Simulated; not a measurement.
# AlGa2N3: a trial structure relaxed, part 3 of 3

Where does this trial cell of AlGa2N3 go when cell and atoms are let free?

DFT PBE, scalar-relativistic, plane waves, PAW. The steps go on from the part before.

### 5 Full relaxation

The end of the coarse run is made exact in the group found at a tolerance of 0.06 Å and reduced to its primitive cell.

Contents of input.yaml:

```yaml
crystal:
  lattice:
    - [-1.4863967548, 1.4863967548, 6.3181246013]
    - [1.4863967548, -1.4863967548, 6.3181246013]
    - [1.4863967548, 1.4863967548, -6.3181246013]
  atoms:
    - { symbol: Al, position: [0.5, 0.5, 0.0] }
    - { symbol: Ga, position: [0.8342148685, 0.8342148685, 0.0] }
    - { symbol: Ga, position: [0.1657851315, 0.1657851315, 0.0] }
    - { symbol: "N", position: [0.0, 0.0, 0.0] }
    - { symbol: "N", position: [0.6633475095, 0.6633475095, 0.0] }
    - { symbol: "N", position: [0.3366524905, 0.3366524905, 0.0] }
basis:
  ecutwfc: 420
kpoints:
  mp_grid: { grid: [12, 12, 12] }
hamiltonian:
  xc: pbe
scf:
  occupations: { method: gaussian, width: 0.02 }
output:
  forces: true
  stress: true
  eigenvalues: true
relax:
  adjacent_minimum: "off"
  f_tol: 0.01
  max_steps: 80
  cell: { stress_tol: 0.05 }
```

Command:

```sh
dft run input.yaml --threads 1 --pin off --max-ram 2560MiB --backend cpu --events-out ev --progress --plain --runs-dir out
```

Standard output:

```text
Warning: RAYON_NUM_THREADS=1 ignored (pool sized by the plan → 1); use --threads N
basis.fft_grid_basis auto: the FFT boxes are laid along the combinations [[1, 0, 1], [0, 1, 1], [0, 0, 1]] of the cell's own vectors, 2.973, 2.973 and 6.659 Å long. The dense box has 20×20×45 points. Along the cell's own vectors, as sized, it would have 45×45×45, 5.06 times as many. Of the 16 symmetry operations that the crystal satisfies within crystal.symmetry.tolerance (time reversal apart; of a slab, those that keep its plane) the dense box along the cell's own vectors carries 16, and the one as laid loses 12 of those. basis.fft_grid_basis: typed keeps the cell's own vectors: state it where this run's energies or levels are differenced outside the engine with another run's, or held beside a run that keeps those vectors.
Engine: dft, x86_64-unknown-linux-gnu
Pseudopotentials: kind: paw
Pseudopotential: Al, paw, valence charge 3, recommended cutoff 420 eV (normal), Al.paw
Pseudopotential: Ga, paw, valence charge 13, recommended cutoff 420 eV (normal), Ga.paw
Pseudopotential: N, paw, valence charge 5, recommended cutoff 420 eV (normal), N.paw
Functional definition: PBE
  parameter kappa = 0.804
  parameter beta = 0.06672455060314922
  exchange = pbe_x(kappa = kappa, mu = beta*pi^2/3)
  correlation = pbe_c(beta = beta)
Crystal: 6 atoms, lattice volume = 55.836 Å³
Basis set: ecut = 420 eV, 1049 PW (Γ), FFT grids on a1+a3, a2+a3, a3, exchange–correlation on 40×40×90 points (8 copies of the dense FFT grid, shifted against one another)
Bands: 28, of which v1, the nominal top of the filled ones, is band 22 counted from 1 (21 counted from 0)
Symmetry: 16 space group operations
Space group: I4/mmm (ITA 139), of the structure as read, at distance tolerance 3.8e-5 Å
k-points: 163 of 1728
Non-local potential: Al, projectors of the file, l = 0: 2, l = 1: 2, l = 2: 1
Non-local potential: Ga, projectors of the file, l = 0: 2, l = 1: 2, l = 2: 3, l = 3: 1
Non-local potential: N, projectors of the file, l = 0: 2, l = 1: 2, l = 2: 1
PAW form: soft (Blöchl's): semilocal exchange-correlation on the pseudo side does not see the compensation charge
PAW one-centre angular grid: Al, 110 points (default); XC on 64 Gauss nodes
PAW one-centre angular grid: Ga, 590 points (default); XC on 64 Gauss nodes
PAW one-centre angular grid: N, 110 points (default); XC on 64 Gauss nodes
Initial density: superposition of atomic densities (neutral atoms: chi_scale 0, normalization atom), corrected by the library's trained network
Initial wavefunctions: pseudopotential atomic-orbital guess
Functional: x = pbe(κ = 0.804, μ = 0.2195149727645171), c = pbe(β = 0.06672455060314922)
SCF iter   1: F=—  HF=-9257.670112 eV  |F-HF|=—  |Δ(HF+E_count)|=         —  Δρ=2.24e-3  dr2=1.37e-3  ethr=1.77e-3  ⟨swp⟩=6.5  Hψ=20393  notcnv=0  defer=2
preconditioner: auto → Resta (q_TF=auto, 2.622 Å⁻¹)  ε∞=5.0  [insulator: Δε(μ)=1.172 eV  Ē_g=16.582 eV  σ=0.020 eV  W_gap=1.00  n_scr=20 (ndim 8)  ℏωp=33.0 eV  f_vac=0.000  D(μ)=0.00/eV (n_scr^D=0)  ε∞_Penn≈5.0]
SCF iter   2: F=—  HF=-9257.670198 eV  |F-HF|=—  |Δ(HF+E_count)|=   8.52e-5  Δρ=1.26e-3  dr2=4.59e-4  ethr=3.12e-6  ⟨swp⟩=2.2  Hψ=9149  notcnv=0  defer=71
SCF iter   3: F=—  HF=-9257.670368 eV  |F-HF|=—  |Δ(HF+E_count)|=   1.71e-4  Δρ=3.77e-4  dr2=4.96e-5  ethr=1.04e-6  ⟨swp⟩=2.0  Hψ=7580  notcnv=0  defer=71
SCF iter   4: F=—  HF=-9257.670429 eV  |F-HF|=—  |Δ(HF+E_count)|=   6.03e-5  Δρ=8.97e-5  dr2=3.61e-6  ethr=1.13e-7  ⟨swp⟩=2.0  Hψ=7813  notcnv=0  defer=71
SCF iter   5: F=—  HF=-9257.670430 eV  |F-HF|=—  |Δ(HF+E_count)|=   1.20e-6  Δρ=3.41e-5  dr2=6.30e-7  ethr=8.20e-9  ⟨swp⟩=2.6  Hψ=7770  notcnv=0  defer=71
SCF iter   6: F=-9257.670430 eV  HF=-9257.670430 eV  |F-HF|=2.96e-8  |Δ(HF+E_count)|=   3.93e-9  Δρ=1.34e-5  dr2=7.59e-8  ethr=2.27e-10  ⟨swp⟩=6.4  Hψ=22550  notcnv=0
SCF 1 converged in 6 iterations: F = -9257.670430 eV  dr2 = 7.59e-8
relax step   1: F+E_penalty+E_count = -9257.67042981 eV  Δ(F+E_penalty+E_count) = +0.000e0 eV  max|allowed force component| = 1.871e-3 eV/Å  Δτ_max = 0.0000 Å  P = +0.000 GPa  Ω = 55.836 Å³  (6 SCF iters, dr2 threshold 1.00e-7 eV, accepted)
Initial density: handed on by an earlier stage of this run
Initial wavefunctions: those handed on with the density
iter 1 solved again at ethr=3.34e-10 eV; its pass at ethr=3.10e-3 eV (dr2=1.47e-7 eV) is discarded
SCF iter   1: F=—  HF=-9257.670329 eV  |F-HF|=—  |Δ(HF+E_count)|=         —  Δρ=2.10e-5  dr2=1.66e-7  ethr=3.34e-10  ⟨swp⟩=2.0  Hψ=21194  notcnv=0
preconditioner: auto → Resta (q_TF=auto, 2.622 Å⁻¹)  ε∞=4.9  [insulator: Δε(μ)=1.174 eV  Ē_g=16.593 eV  σ=0.020 eV  W_gap=1.00  n_scr=20 (ndim 8)  ℏωp=33.0 eV  f_vac=0.000  D(μ)=0.00/eV (n_scr^D=0)  ε∞_Penn≈4.9]
SCF iter   2: F=—  HF=-9257.670432 eV  |F-HF|=—  |Δ(HF+E_count)|=   1.03e-4  Δρ=1.09e-5  dr2=5.51e-8  ethr=3.34e-10  ⟨swp⟩=2.1  Hψ=8160  notcnv=0
SCF iter   3: F=-9257.670432 eV  HF=-9257.670432 eV  |F-HF|=1.64e-9  |Δ(HF+E_count)|=   4.17e-9  Δρ=5.41e-6  dr2=1.37e-8  ethr=3.18e-11  ⟨swp⟩=3.0  Hψ=16380  notcnv=0
SCF 2 converged in 3 iterations: F = -9257.670432 eV  dr2 = 1.37e-8
relax step   2: F+E_penalty+E_count = -9257.67043221 eV  Δ(F+E_penalty+E_count) = -2.402e-6 eV  max|allowed force component| = 9.868e-4 eV/Å  Δτ_max = 0.0000 Å  P = +0.001 GPa  Ω = 55.836 Å³  energy of the carried Pulay correction = -2.076e-7 eV  (3 SCF iters, dr2 threshold 1.40e-8 eV, accepted)
Crystal: 6 atoms, lattice volume = 55.841 Å³
iter 1 solved again at ethr=3.30e-9 eV; its pass at ethr=3.10e-3 eV (dr2=1.45e-6 eV) is discarded
SCF iter   1: F=—  HF=-9257.670319 eV  |F-HF|=—  |Δ(HF+E_count)|=         —  Δρ=5.95e-5  dr2=1.80e-6  ethr=3.30e-9  ⟨swp⟩=2.2  Hψ=21519  notcnv=0
preconditioner: auto → Resta (q_TF=auto, 2.622 Å⁻¹)  ε∞=4.9  [insulator: Δε(μ)=1.171 eV  Ē_g=16.592 eV  σ=0.020 eV  W_gap=1.00  n_scr=20 (ndim 8)  ℏωp=33.0 eV  f_vac=0.000  D(μ)=0.00/eV (n_scr^D=0)  ε∞_Penn≈4.9]
SCF iter   2: F=—  HF=-9257.670421 eV  |F-HF|=—  |Δ(HF+E_count)|=   1.02e-4  Δρ=3.45e-5  dr2=5.34e-7  ethr=3.30e-9  ⟨swp⟩=2.0  Hψ=8090  notcnv=0
SCF iter   3: F=—  HF=-9257.670421 eV  |F-HF|=—  |Δ(HF+E_count)|=   1.46e-7  Δρ=1.26e-5  dr2=1.08e-7  ethr=1.21e-9  ⟨swp⟩=2.5  Hψ=6961  notcnv=0
SCF iter   4: F=-9257.670421 eV  HF=-9257.670421 eV  |F-HF|=2.13e-9  |Δ(HF+E_count)|=   2.74e-8  Δρ=2.74e-6  dr2=3.82e-9  ethr=2.28e-11  ⟨swp⟩=3.0  Hψ=17967  notcnv=0
SCF 3 converged in 4 iterations: F = -9257.670421 eV  dr2 = 3.82e-9
relax step   3: F+E_penalty+E_count = -9257.67042055 eV  Δ(F+E_penalty+E_count) = +1.166e-5 eV  max|allowed force component| = 2.037e-3 eV/Å  Δτ_max = 0.0001 Å  P = -0.016 GPa  Ω = 55.841 Å³  energy of the carried Pulay correction = -1.668e-5 eV  (4 SCF iters, dr2 threshold 1.00e-8 eV, accepted)
Initial wavefunctions: pseudopotential atomic-orbital guess (no wavefunctions were taken with the density)
iter 1 solved again at ethr=2.36e-8 eV; its pass at ethr=3.10e-3 eV (dr2=1.04e-5 eV) is discarded
SCF iter   1: F=—  HF=-9257.670338 eV  |F-HF|=—  |Δ(HF+E_count)|=         —  Δρ=9.33e-6  dr2=6.33e-8  ethr=2.36e-8  ⟨swp⟩=3.0  Hψ=33106  notcnv=0
SCF iter   2: F=—  HF=-9257.670438 eV  |F-HF|=—  |Δ(HF+E_count)|=   1.01e-4  Δρ=4.67e-6  dr2=1.00e-8  ethr=1.44e-10  ⟨swp⟩=2.7  Hψ=8319  notcnv=0
SCF iter   3: F=—  HF=-9257.670438 eV  |F-HF|=—  |Δ(HF+E_count)|=  7.46e-10  Δρ=2.73e-6  dr2=3.00e-9  ethr=2.28e-11  ⟨swp⟩=1.5  Hψ=4664  notcnv=0
SCF iter   4: F=—  HF=-9257.670438 eV  |F-HF|=—  |Δ(HF+E_count)|=  4.24e-10  Δρ=1.07e-6  dr2=5.08e-10  ethr=6.82e-12  ⟨swp⟩=2.0  Hψ=5269  notcnv=0
SCF iter   5: F=-9257.670438 eV  HF=-9257.670438 eV  |F-HF|=2.55e-11  |Δ(HF+E_count)|=  5.82e-11  Δρ=1.90e-7  dr2=1.87e-11  ethr=1.00e-12  ⟨swp⟩=2.9  Hψ=17645  notcnv=0
SCF 4 converged in 5 iterations: F = -9257.670438 eV  dr2 = 1.87e-11
relax step   4: F+E_penalty+E_count = -9257.67043830 eV  Δ(F+E_penalty+E_count) = -1.775e-5 eV  max|allowed force component| = 2.020e-3 eV/Å  Δτ_max = 0.0000 Å  P = -0.015 GPa  Ω = 55.841 Å³  stress off target by 2.22e-2 GPa  SCF on the basis re-selected at this cell (its energy is not comparable with the rows above)  (5 SCF iters)
basis re-selected at this cell: Δ(F+E_penalty+E_count) = -1.775e-5 eV, ΔP = +0.000 GPa vs the last step (what re-selecting the basis moved, of the pressure what is left beyond the Pulay correction that the steps carried, after the strain that the cell walked since its last selection, with what the two solves' SCF thresholds leave and, on support functions, any second-order correction that the steps lacked; it is no measure of the basis error at this ecutwfc). This SCF's stress stands 2.22e-2 GPa from its target on what of the cell is left free (relax.cell.stress_tol is 5.00e-2 GPa) and its largest allowed force component is 2.02e-3 eV/Å (relax.f_tol is 1.00e-2 eV/Å): within both
SCF converged after 5 iterations
Free energy (F): -9257.670438 eV
Harris-Foulkes:  -9257.670438 eV  (|F-HF|=2.55e-11)
Internal energy: -9257.670438 eV  (E = F + TS)
E sigma→0 (E₀):  -9257.670438 eV
Fermi energy:    12.879349 eV
--- Per-component energies (eV) ---
  E_band       = 107.937437
  E_kinetic    = 655.231733
  E_local      = -4176.269694  (includes V_loc(G=0)·N_el)
  E_nonlocal   = 1008.396454
  E_hartree    = 1953.772517
  E_xc         = -359.077708
  E_vxc        = -376.479117  (∫ρ·V_xc dr)
  E_paw        = -4842.552674  (= ΣΔE_a)
  E_vpaw       = -910.486957  (= ΣTr[D̂ρ^β])
  E_aug_tail   = -0.000132  (compensation charges beyond the density's cutoff)
  E_ewald      = -3497.170936
  E_smearing   = -0.000000  (= −TS)
  E_closure    = -0.000000  (closes the sum)
  Σ components = -9257.670438   (vs F -9257.670438, Δ=0.00e0)
--- Forces (eV/Å), atoms counted from 1 ---
  atom   1  Al     0.00000000     0.00000000     0.00000000
  atom   2  Ga     0.00000000    -0.00000000     0.00202018
  atom   3  Ga     0.00000000     0.00000000    -0.00202018
  atom   4  N     -0.00000000     0.00000000    -0.00000000
  atom   5  N      0.00000000     0.00000000     0.00155721
  atom   6  N     -0.00000000     0.00000000    -0.00155721
  max |Σ_I F_I| component: 1.13e-17 eV/Å
--- Stress (GPa, compression-positive) ---
       -0.012081       0.000000       0.000000
        0.000000      -0.012081       0.000000
        0.000000      -0.000000      -0.022243
  P = ⅓ Tr σ = -0.0155 GPa (-0.155 kbar)
--- Band table (eV; the first three rows and the last of 163) ---
  k-point 0: bands = ["-4.9870", "-3.6340", "-2.8988", "-1.9894", "-1.9022", "-1.7808", "-1.7808", "-1.7212", "-1.6691", "-1.6542", "-1.6542", "-1.1087", "-0.9274", "6.8002", "7.4074", "9.7532", "9.7532", "9.9065", "9.9065", "11.7985", "11.8215", "11.8215", "14.6918", "14.9366", "16.8171", "18.9509", "20.9131", "22.1566"]
  k-point 1: bands = ["-4.8075", "-3.5170", "-2.8160", "-1.9708", "-1.8869", "-1.7931", "-1.7886", "-1.7616", "-1.6998", "-1.6860", "-1.6567", "-1.0623", "-0.8929", "6.6453", "6.9800", "9.4087", "9.5065", "9.9307", "9.9809", "11.0658", "11.6171", "11.6265", "15.5943", "15.6398", "17.4256", "19.5690", "21.1656", "21.7969"]
  k-point 2: bands = ["-4.3096", "-3.2397", "-2.6129", "-1.9185", "-1.8425", "-1.8368", "-1.8327", "-1.8065", "-1.7721", "-1.7651", "-1.6627", "-0.9150", "-0.7403", "6.2488", "6.3035", "8.5615", "8.5916", "9.7575", "10.1377", "10.4103", "11.0987", "11.1443", "17.1386", "17.2819", "18.7801", "20.8066", "20.9781", "21.1038"]
  k-point 162: bands = ["-4.4419", "-4.2481", "-3.1487", "-1.9903", "-1.9013", "-1.8129", "-1.7883", "-1.7883", "-1.7211", "-1.6693", "-1.6459", "-1.6459", "0.6544", "5.1351", "9.2646", "9.2646", "9.6782", "9.8204", "10.8735", "10.8735", "11.3254", "11.3254", "13.5376", "17.0544", "18.0700", "18.7283", "22.2882", "22.6574"]
--- Relaxed structure (3 steps of the walk, 3 accepted, 1 SCFs on fresh bases) ---
  F+E_penalty+E_count = -9257.67043830 eV   max|allowed force component| = 2.020e-3 eV/Å   (the final SCF, on the basis selected at the relaxed cell)
  cell:  # Å, volume = 55.8408 Å³
    - [-1.4861018013738814, 1.4861018013738814, 6.321129564704245]
    - [1.4861018013738814, -1.4861018013738814, 6.321129564704245]
    - [1.4861018013738814, 1.4861018013738814, -6.321129564704245]
  atoms:
    - { symbol: Al, position: [0.5, 0.5, 7.314491992447979e-36] }
    - { symbol: Ga, position: [0.8342179899973571, 0.8342179899973571, 6.980938400512167e-37] }
    - { symbol: Ga, position: [0.1657820100026432, 0.1657820100026432, 1.2196829844871586e-38] }
    - { symbol: N, position: [-8.937598846763361e-23, -8.937598846761849e-23, 1.5120762283113495e-35] }
    - { symbol: N, position: [0.6633447423598148, 0.6633447423598148, -9.82065023493143e-36] }
    - { symbol: N, position: [0.3366552576401852, 0.3366552576401852, -1.1232834096808641e-35] }
```

Wall time 1.8 min (1 thread of Intel Xeon at 2.50GHz (Skylake/Cascade Lake), shared host); peak memory 0.51 GiB.

Relaxation path:

| step | E - E(step 1) (eV/cell) | largest force component (eV/Å) | pressure (GPa) | volume (Å³) |
| --- | --- | --- | --- | --- |
| 1 | 0.0000 | 0.0019 | 0.00 | 55.84 |
| 2 | 0.0000 | 0.0010 | 0.00 | 55.84 |
| 3 | 0.0000 | 0.0020 | -0.02 | 55.84 |
| 4 | 0.0000 | 0.0020 | -0.02 | 55.84 |

Step 1 is the start. Step 4 repeats the geometry before it on a plane-wave basis chosen anew for that cell, so its energy need not be comparable with the rows above.

Lengths and angles in the start's conventional setting:

|  | before | after | change |
| --- | --- | --- | --- |
| a (Å) | 2.973 | 2.972 | 0.0 % |
| b (Å) | 2.973 | 2.972 | 0.0 % |
| c (Å) | 12.636 | 12.642 | 0.0 % |
| volume (Å³/atom) | 9.31 | 9.31 | 0.0 % |
| shortest distance (Å) | 2.064 | 2.065 | 0.0 % |
| space group (0.01 Å) | I4/mmm | I4/mmm | same |

The run keeps the 16 symmetry operations of the start, so it could not have lowered the symmetry.

### 6 Variant: ecutwfc 500 eV, xc r2scan

Contents of input.yaml:

```yaml
crystal:
  lattice:
    - [-1.4861018014, 1.4861018014, 6.3211295647]
    - [1.4861018014, -1.4861018014, 6.3211295647]
    - [1.4861018014, 1.4861018014, -6.3211295647]
  atoms:
    - { symbol: Al, position: [0.5, 0.5, 0.0] }
    - { symbol: Ga, position: [0.83421799, 0.83421799, 0.0] }
    - { symbol: Ga, position: [0.16578201, 0.16578201, 0.0] }
    - { symbol: "N", position: [0.0, 0.0, 0.0] }
    - { symbol: "N", position: [0.6633447424, 0.6633447424, 0.0] }
    - { symbol: "N", position: [0.3366552576, 0.3366552576, 0.0] }
basis:
  ecutwfc: "500 eV"
kpoints:
  mp_grid: { grid: [12, 12, 12] }
hamiltonian:
  xc: r2scan
scf:
  occupations: { method: gaussian, width: 0.02 }
output:
  forces: true
  eigenvalues: true
  stress: true
```

Command:

```sh
dft run input.yaml --threads 1 --pin off --max-ram 2560MiB --backend cpu --events-out ev --progress --plain --runs-dir out
```

Standard output (excerpt; [...] marks lines left out):

```text
Warning: RAYON_NUM_THREADS=1 ignored (pool sized by the plan → 1); use --threads N
[...]
[... 1 set-up line as earlier in the session ...]
Pseudopotential: Al, paw, valence charge 3, recommended cutoff 500 eV (meta_gga), Al.paw
Pseudopotential: Ga, paw, valence charge 13, recommended cutoff 500 eV (meta_gga), Ga.paw
Pseudopotential: N, paw, valence charge 5, recommended cutoff 500 eV (meta_gga), N.paw
Functional definition: r2SCAN
[...]
Crystal: 6 atoms, lattice volume = 55.841 Å³
[...]
  atom   3  Ga     0.00000000     0.00000000    -0.02888397
  atom   4  N      0.00000000     0.00000000     0.00000000
  atom   5  N      0.00000000     0.00000000     0.07366171
  atom   6  N      0.00000000     0.00000000    -0.07366171
[...]
--- Stress (GPa, compression-positive) ---
       -7.627284      -0.000000       0.000000
       -0.000000      -7.627284       0.000000
        0.000000       0.000000      -7.561691
  P = ⅓ Tr σ = -7.6054 GPa (-76.054 kbar)
--- Band table (eV; the first three rows and the last of 163) ---
[... band rows left out ...]
[...]
```

Run time: 61 s. Hardware: 1 thread of Intel Xeon at 2.50GHz (Skylake/Cascade Lake), shared host; peak memory 0.66 GiB.

| run | ending | energy change | pressure (GPa) | gap (eV) | force (eV/Å) | cycles | time |
| --- | --- | --- | --- | --- | --- | --- | --- |
| step 5 | converged | - | 0.0 | 1.17 | 0.00 | - | 1.8 min |
| variant | converged | not comparable | -7.6 | 1.71 | 0.07 | 7 | 61 s |

A change of functional puts the total energy on another scale; the pressure goes from 0.0 to -7.6 GPa, the gap on the mesh goes from 1.17 to 1.71 eV and the largest force goes from 0.00 to 0.07 eV/Å. The cutoff changed too.

### 7 Outcome

The summary covers parts 1 to 3. Changes of volume or cell count from the first structure of part 1.

```
                                                              quantity                                                                       value
                                symmetry at the end (tolerance 0.02 Å)                                                space group I4/mmm (No. 139)
                                                     conventional cell  a = 2.972 Å, b = 2.972 Å, c = 12.642 Å, α = 90.00°, β = 90.00°, γ = 90.00°
                                                                volume                                                                9.31 Å³/atom
energy over the elements (uncorrected; H, N, O, F and Cl as molecules)                                                               -0.35 eV/atom
                                                       gap on the mesh                                                                     1.17 eV
```

In words: The space group I4/mmm (No. 139) is kept, and the volume per atom shrinks by 33.2 % from the first guess. A negative formation energy is needed for stability but isn't enough; other structures and compounds were not set against it here. No finished test with a distortion of lower symmetry is shown, so the end may be a saddle point. Other magnetic orders were not searched.
